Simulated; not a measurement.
Task: a short molecular-dynamics run of CH4AlFS, SMILES [F][AlH][CH2]S, with the DFT code, driven from Python. Give the script and its output. Settings: B3LYP, 6-31G* basis, multiplicity 1.

```xyz
8

F    -2.1627    0.6237   -1.3587
Al   -0.5680    1.1016   -0.7867
C     0.4479   -0.1847    0.2998
S    -0.4151   -1.6904    0.5506
H     0.0628    2.5210   -1.1666
H     0.7074    0.2871    1.2975
H     1.4553   -0.4276   -0.2054
H     0.5645   -2.2878    1.3135
```

Script `run_md.py`:
```python
"""A short Born-Oppenheimer trajectory of CH4AlFS."""

import warnings

import dft as az
import numpy as np

BASIS = "6-31G*"
XC = "b3lyp"
N_STEPS = 20
TEMPERATURE_K = 800


def main() -> None:
    warnings.simplefilter("ignore", az.DeckWarning)

    geometry = (
        az.Crystal.molecule()
        .atom("F", (-2.1627, 0.6237, -1.3587))
        .atom("Al", (-0.568, 1.1016, -0.7867))
        .atom("C", (0.4479, -0.1847, 0.2998))
        .atom("S", (-0.4151, -1.6904, 0.5506))
        .atom("H", (0.0628, 2.521, -1.1666))
        .atom("H", (0.7074, 0.2871, 1.2975))
        .atom("H", (1.4553, -0.4276, -0.2054))
        .atom("H", (0.5645, -2.2878, 1.3135))
    )

    job = (
        geometry.calculation()
        .basis(gaussian=BASIS)
        .functional(XC)
        .accuracy("medium")
        .md("nve", timestep=0.5, steps=N_STEPS, temperature=TEMPERATURE_K, initial_velocities="maxwell_boltzmann", seed=30)
    )
    frames = []
    job.session().plan().execute(on_event=lambda e: frames.append(e["data"]) if e["event"] == "md_step" else None)
    print("t (fs)   E_pot (eV)      E_kin (eV)   T (K)   d(0-1) (A)")
    for f in frames[::1]:
        xyz = np.array(f["positions_ang"])
        print(f"{f['time_fs']:6.2f} {f['lagrangian_ev']:14.5f} {f['e_kin_ev']:10.5f} {f['temperature_k']:8.1f} {np.linalg.norm(xyz[0] - xyz[1]):9.4f}")
    kept = np.array([f["conserved_ev"] for f in frames])
    print(f"conserved energy moves by at most {1000 * np.ptp(kept):.3f} meV")
    symbols = [site.symbol for site in geometry.cartesian_sites]
    with open("last_frame.xyz", "w") as handle:
        handle.write(f"{len(symbols)}\nt = {frames[-1]['time_fs']} fs\n")
        handle.writelines("{:2s} {:10.5f} {:10.5f} {:10.5f}\n".format(s, *xyz) for s, xyz in zip(symbols, frames[-1]["positions_ang"]))


if __name__ == "__main__":
    main()
```

Running `python run_md.py` prints:
```text
t (fs)   E_pot (eV)      E_kin (eV)   T (K)   d(0-1) (A)
  0.00   -21252.87483    0.62045    800.0    1.7603
  0.50   -21252.91801    0.66311    855.0    1.7542
  1.00   -21252.94725    0.69198    892.2    1.7475
  1.50   -21252.95669    0.70132    904.3    1.7405
  2.00   -21252.94480    0.68968    889.3    1.7330
  2.50   -21252.91565    0.66113    852.5    1.7252
  3.00   -21252.87849    0.62474    805.5    1.7170
  3.50   -21252.84505    0.59194    763.2    1.7085
  4.00   -21252.82520    0.57235    738.0    1.6997
  4.50   -21252.82287    0.56977    734.7    1.6907
  5.00   -21252.83429    0.58056    748.6    1.6815
  5.50   -21252.84994    0.59550    767.8    1.6722
  6.00   -21252.85894    0.60401    778.8    1.6628
  6.50   -21252.85347    0.59841    771.6    1.6534
  7.00   -21252.83118    0.57633    743.1    1.6441
  7.50   -21252.79511    0.54070    697.2    1.6348
  8.00   -21252.75190    0.49801    642.1    1.6257
  8.50   -21252.70952    0.45609    588.1    1.6169
  9.00   -21252.67526    0.42214    544.3    1.6084
  9.50   -21252.65431    0.40134    517.5    1.6003
 10.00   -21252.64902    0.39600    510.6    1.5927
conserved energy moves by at most 2.526 meV
```

It writes `last_frame.xyz`:
```text
8
t = 10.0 fs
F    -2.07328    0.66210   -1.33667
Al   -0.62514    1.03661   -0.78968
C     0.49409   -0.18039    0.25525
S    -0.43338   -1.66791    0.56193
H    -0.05026    2.49648   -1.02220
H     0.43105    0.42372    1.22792
H     1.58883   -0.13213   -0.09335
H     0.69571   -2.44621    0.96173
```

The settings weren't tested for convergence. The trajectory is only some femtoseconds long, so its temperature is not equilibrated; where the script doesn't relax first, it starts from a rough generated geometry. b3lyp holds the VWN-RPA fit, as in Gaussian; the form of ORCA and Turbomole is b3lyp5. The temperature counts the internal degrees of freedom alone. Timing: 73 s on 1 thread of Arm Neoverse V1, with other jobs on the host, peak memory 0.22 GiB.

(Lines on the test bed's own set-up are left out of the output.)
